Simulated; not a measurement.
# CoSi2: the cost of one run

All numbers are computed with the Python package of the program. Level of theory: DFT PBE, plane waves, PAW.

The COD entry's cell or inner coordinates are ideal or old and differ from later refinements, so a difference from it is no clean test against experiment.

### 1 Starting point

The structure is cubic, space group Fm-3m (No. 225). Conventional cell: a = 5.356 Å, b = 5.356 Å, c = 5.356 Å, α = 90.00°, β = 90.00°, γ = 90.00°. Co (site symmetry m-3m) has 8 Si at 2.32 Å as nearest neighbours. Si (site symmetry -43m) is surrounded by 4 Co at 2.32 Å.

The script reads POSCAR_cosi2:

```text
CoSi2
1.0
   0.00000000    2.67800000    2.67800000
   2.67800000    0.00000000    2.67800000
   2.67800000    2.67800000    0.00000000
Co Si
1 2
Direct
   0.00000000    0.00000000    0.00000000
   0.25000000    0.25000000    0.25000000
   0.75000000    0.75000000    0.75000000
```

### 2 Script

cosi2_ecut.py reads:

```python
"""Cutoff test for CoSi2."""

import dft as az
from ase.io import read


def main() -> None:
    atoms = read("POSCAR_cosi2", format="vasp")
    crystal = az.Crystal.from_ase(atoms).moments(Co=3.2)

    setup = crystal.calculation().occupations("gaussian", width=0.05).kpoints(length=32).spin("collinear").stress()

    rows = []
    for value in [300, 400, 500, 600]:
        data = setup.basis(value).run().report
        rows.append((value, data["free_energy_ev"] / len(data["lattice"]["sites"]), data["n_iterations"], sum(data["stress_gpa"][i][i] for i in range(3)) / 3, data["magnetization_mub"], data["n_pw"]))

    print(" cutoff (eV)   F/atom (eV)    iterations       P (GPa)  moment (muB)   plane waves")
    for row in rows:
        print(f"{str(row[0]):>12s}  {row[1]:12.5f}  {row[2]:12d}  {row[3]:12.3f}  {row[4]:12.3f}  {row[5]:12d}")

    # differences from the last row
    for row in rows[:-1]:
        shift = 1000 * (row[1] - rows[-1][1])
        print(f"{row[0]}: {shift:+.2f} meV/atom" + ("  (within 2 meV)" if abs(shift) < 2 else ""))


if __name__ == "__main__":
    main()
```

### 3 What the engine is handed

The package turns the script's settings into the engine's input (first run):

```yaml
crystal:
  lattice:
    - [0.0, 2.678, 2.678]
    - [2.678, 0.0, 2.678]
    - [2.678, 2.678, 0.0]
  atoms:
    - { symbol: Co, position: [0.0, 0.0, 0.0] }
    - { symbol: Si, position: [0.25, 0.25, 0.25] }
    - { symbol: Si, position: [0.7499999999999999, 0.7499999999999999, 0.7499999999999999] }
basis:
  ecutwfc: 300.0
kpoints:
  mp_grid:
    grid: [10, 10, 10]
magnetization:
  spin_polarized: true
  per_species:
    Co: 3.2
scf:
  occupations:
    method: gaussian
    width: 0.05
output:
  stress: true
```

### 4 The run

Launch:

```bash
> python cosi2_ecut.py
```

What time and memory should one allow on 1 thread of Intel Xeon Platinum 8259CL at 2.50GHz (Skylake/Cascade Lake), shared host?

About 26 s, with a peak of 0.56 GiB.
